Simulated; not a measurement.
# CH4AlFOSi: geometry optimisation

What geometry does CH4AlFOSi take? Aim: a geometry optimisation, for CH4AlFOSi, run from a script. SMILES: F[CH]1[O][Al]1[SiH3].

All numbers are computed with an electronic-structure code, driven from Python. Level of theory: r2SCAN+D3(BJ)/6-31G*.

## 1. The structure

Bond lengths: F1–C2 1.447 Å, C2–O3 1.422 Å, C2–Al4 1.849 Å, O3–Al4 1.771 Å, Al4–Si5 2.422 Å, C2–H6 1.124 Å, Si5–H7 1.448 Å, Si5–H8 1.435 Å, Si5–H9 1.534 Å. Angles (14 of 16 angles, heavy atoms first): F1–C2–O3 111.8°, F1–C2–Al4 116.1°, O3–C2–Al4 64.0°, C2–O3–Al4 69.8°, C2–Al4–O3 46.2°, C2–Al4–Si5 138.7°, O3–Al4–Si5 150.3°, F1–C2–H6 116.6°, O3–C2–H6 111.5°, Al4–C2–H6 123.7°, Al4–Si5–H7 109.5°, Al4–Si5–H8 109.3°, Al4–Si5–H9 108.3°, H7–Si5–H8 111.6°.

ch4alfosi.xyz, read by the script:

```xyz
9

F     2.88510   -1.13750    0.16200
C     2.02150    0.02050    0.08070
O     1.81560    0.43170   -1.26540
Al    0.33080   -0.27390   -0.60690
Si   -1.97980   -0.04730    0.08450
H     2.28300    0.89130    0.74200
H    -2.71240    0.70130   -0.91480
H    -2.54430   -1.35130    0.28740
H    -2.01110    0.71890    1.41350
```

## 2. Script

Contents of opt_ch4alfosi.py:

```python
import itertools

import dft as az
from ase.data import atomic_numbers, covalent_radii
import numpy as np

geometry = az.Crystal.molecule_from_extxyz("ch4alfosi.xyz")

base = geometry.calculation().basis(gaussian="6-31G*").functional("r2SCAN", dispersion="d3bj")
symbols = [site.symbol for site in geometry.cartesian_sites]
start = np.array([site.position_ang for site in geometry.cartesian_sites], dtype=float)
def progress(event):
    if event["event"] == "relax_step":
        row = event["data"]
        print(f"step {row['step']:3d}  E = {row['lagrangian_ev']:.6f} eV  largest force component {row['allowed_force_max_ev_ang']:.4f} eV/A")


summary = base.relax(force_tolerance=0.02).session().plan().execute(on_event=progress).report
end = np.array(summary["positions_ang"])

for key in ("converged", "free_energy_ev", "reference_energy_ev", "n_frozen", "n_occupied", "n_virtual"):
    print(f"{key:22s} {summary[key]}")

radius = [covalent_radii[atomic_numbers[s]] for s in symbols]
span = lambda where, i, j: np.linalg.norm(where[i] - where[j])
bonded = [(i, j) for i, j in itertools.combinations(range(len(symbols)), 2) if min(span(start, i, j), span(end, i, j)) < 1.2 * (radius[i] + radius[j])]
print("pair        before    after (A)")
for i, j in bonded:
    print(f"{symbols[i]}{i}-{symbols[j]}{j}".ljust(10), f"{span(start, i, j):8.4f} {span(end, i, j):8.4f}")
```

## 3. Launch

On the command line:

```console
$ python opt_ch4alfosi.py
```

What it wrote:

```text
DeckWarning: the engine holds no damping parameters fitted to this dispersion correction and functional, so the run takes those fitted to r2scan beside the three-body term, which d3bj leaves out (hamiltonian.dispersion, under Limitations)
step   1  E = -20333.749270 eV  largest force component 1.6545 eV/A
step   2  E = -20334.137436 eV  largest force component 1.4472 eV/A
step   3  E = -20334.296868 eV  largest force component 0.6758 eV/A
step   4  E = -20334.382417 eV  largest force component 0.1829 eV/A
step   5  E = -20334.428911 eV  largest force component 0.3540 eV/A
step   6  E = -20334.454758 eV  largest force component 0.2011 eV/A
step   7  E = -20334.457373 eV  largest force component 0.1438 eV/A
step   8  E = -20334.458518 eV  largest force component 0.3443 eV/A
step   9  E = -20334.461703 eV  largest force component 0.0781 eV/A
step  10  E = -20334.464034 eV  largest force component 0.0782 eV/A
step  11  E = -20334.464320 eV  largest force component 0.0273 eV/A
step  12  E = -20334.464377 eV  largest force component 0.0157 eV/A
converged              True
free_energy_ev         -20334.464390788587
reference_energy_ev    -20334.420806205624
n_frozen               0
n_occupied             [27, 27]
n_virtual              [64, 64]
pair        before    after (A)
F0-C1        1.4469   1.3802
C1-O2        1.4225   1.4131
C1-Al3       1.8488   1.9306
C1-H5        1.1243   1.0952
O2-Al3       1.7709   1.7652
Al3-Si4      2.4224   2.4401
Si4-H6       1.4477   1.4899
Si4-H7       1.4354   1.4904
Si4-H8       1.5344   1.4899
```

(Warnings from the package without file and line.)

Wall time 76 s (1 thread of Arm Neoverse V2, shared host); peak memory 0.27 GiB.

## 4. Size and end state of the run

From the engine's report, whether the script printed it or not:

| item | value |
| --- | --- |
| SCF cycles in all | 115 |
| orbitals | 91 |
| total energy (eV) | -20334.46439 |

## 5. How the relaxation went

Relaxation path:

```
step  energy from step 1 (eV)  largest force component (eV/Å)
   1                   0.0000                          1.6545
   2                  -0.3882                          1.4472
   3                  -0.5476                          0.6758
   4                  -0.6331                          0.1829
   5                  -0.6796                          0.3540
   6                  -0.7055                          0.2011
   7                  -0.7081                          0.1438
   8                  -0.7092                          0.3443
   9                  -0.7124                          0.0781
  10                  -0.7148                          0.0782
  11                  -0.7150                          0.0273
  12                  -0.7151                          0.0157
```

Step 1 is the start.

Before: Bond lengths: F1–C2 1.447 Å, C2–O3 1.422 Å, C2–Al4 1.849 Å, O3–Al4 1.771 Å, Al4–Si5 2.422 Å, C2–H6 1.124 Å, Si5–H7 1.448 Å, Si5–H8 1.435 Å, Si5–H9 1.534 Å. Angles (14 of 16 angles, heavy atoms first): F1–C2–O3 111.8°, F1–C2–Al4 116.1°, O3–C2–Al4 64.0°, C2–O3–Al4 69.8°, C2–Al4–O3 46.2°, C2–Al4–Si5 138.7°, O3–Al4–Si5 150.3°, F1–C2–H6 116.6°, O3–C2–H6 111.5°, Al4–C2–H6 123.7°, Al4–Si5–H7 109.5°, Al4–Si5–H8 109.3°, Al4–Si5–H9 108.3°, H7–Si5–H8 111.6°.

After: Bond lengths: F1–C2 1.380 Å, C2–O3 1.413 Å, C2–Al4 1.931 Å, O3–Al4 1.765 Å, Al4–Si5 2.440 Å, C2–H6 1.095 Å, Si5–H7 1.490 Å, Si5–H8 1.490 Å, Si5–H9 1.490 Å. Angles (14 of 16 angles, heavy atoms first): F1–C2–O3 112.2°, F1–C2–Al4 120.7°, O3–C2–Al4 61.4°, C2–O3–Al4 73.9°, C2–Al4–O3 44.7°, C2–Al4–Si5 173.8°, O3–Al4–Si5 130.9°, F1–C2–H6 107.5°, O3–C2–H6 113.8°, Al4–C2–H6 129.8°, Al4–Si5–H7 111.5°, Al4–Si5–H8 109.1°, Al4–Si5–H9 110.0°, H7–Si5–H8 109.1°.

## 6. Outcome

```
                    quantity           value
                total energy  -20334.4644 eV
               dipole moment          3.13 D
     moves of the relaxation              11
               energy gained        0.715 eV
last largest force component     0.0157 eV/Å
```

After 11 moves the largest shift is 0.873 Å, of atom 4 (Al). So large a move can change the bonding: the results belong to the relaxed structure. Caveats:
- The end point is the stationary point reached from this start; no frequency run checks that it is a minimum, and the basis set is modest.
- Total less reference energy is the dispersion correction.
- A dispersion term here runs with damping parameters fitted for another variant or functional.
